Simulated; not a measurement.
CH4F2Ge, SMILES F[CH](F)[GeH3]: vertical energies of changing the electron count, run with the Python package of the program (0.2.0).

Script `ip_ch4f2ge.py`:
```python
import dft as az

SETTINGS = {
    "basis": "6-31G*",
    "xc": "r2scan0",
}


def total_energy(molecule, charge=0, unpaired=0):
    calc = molecule.calculation().basis(gaussian=SETTINGS["basis"]).functional(SETTINGS["xc"])
    if charge:
        calc = calc.charge(charge)
    if unpaired:
        calc = calc.spin("collinear", total=unpaired)
    report = calc.run(threads=1, backend="cpu").report
    if report["published_state_doubts"]:
        print("  doubts:", report["published_state_doubts"])
    return report["free_energy_ev"]

geometry_ang = [
    ("F", [1.0302, -0.8128, 1.5054]),
    ("C", [0.9401, -0.0483, 0.3159]),
    ("F", [1.6711, -0.685, -0.6561]),
    ("Ge", [-0.8211, 0.103, -0.3034]),
    ("H", [1.3532, 0.964, 0.4756]),
    ("H", [-1.7468, 0.8277, 0.7758]),
    ("H", [-1.437, -1.3262, -0.5422]),
    ("H", [-0.8976, 0.9204, -1.6267]),
]
system = az.Crystal.molecule()
for symbol, xyz in geometry_ang:
    system = system.atom(symbol, xyz)

parent = total_energy(system, 0, 0)
cation = total_energy(system, 1, 1)
print(f"E(N)   = {parent:.5f} eV")
print(f"E(N-1) = {cation:.5f} eV  (1 unpaired)")
print(f"vertical ionisation energy {cation - parent:.3f} eV")
```

What does it cost to change the electron count at this fixed geometry?

At this unrelaxed geometry removing an electron costs 11.25 eV.

What the script printed:

`python ip_ch4f2ge.py` gives:
```text
E(N)   = -63040.64485 eV
E(N-1) = -63029.39404 eV  (1 unpaired)
vertical ionisation energy 11.251 eV
```

Total energies depend on the basis set; only differences at equal settings carry meaning. The geometry is a force-field or estimated start, not a minimum of this method, and the basis set is short of its limit. All parts are taken at fixed geometry, without zero-point energy. At an unrelaxed start these energies can be a whole eV from those at the minimum, and a small affinity can change sign. Hardware and time: 21 s on 1 thread of Arm Neoverse V2, with other jobs on the host, peak memory 0.36 GiB.
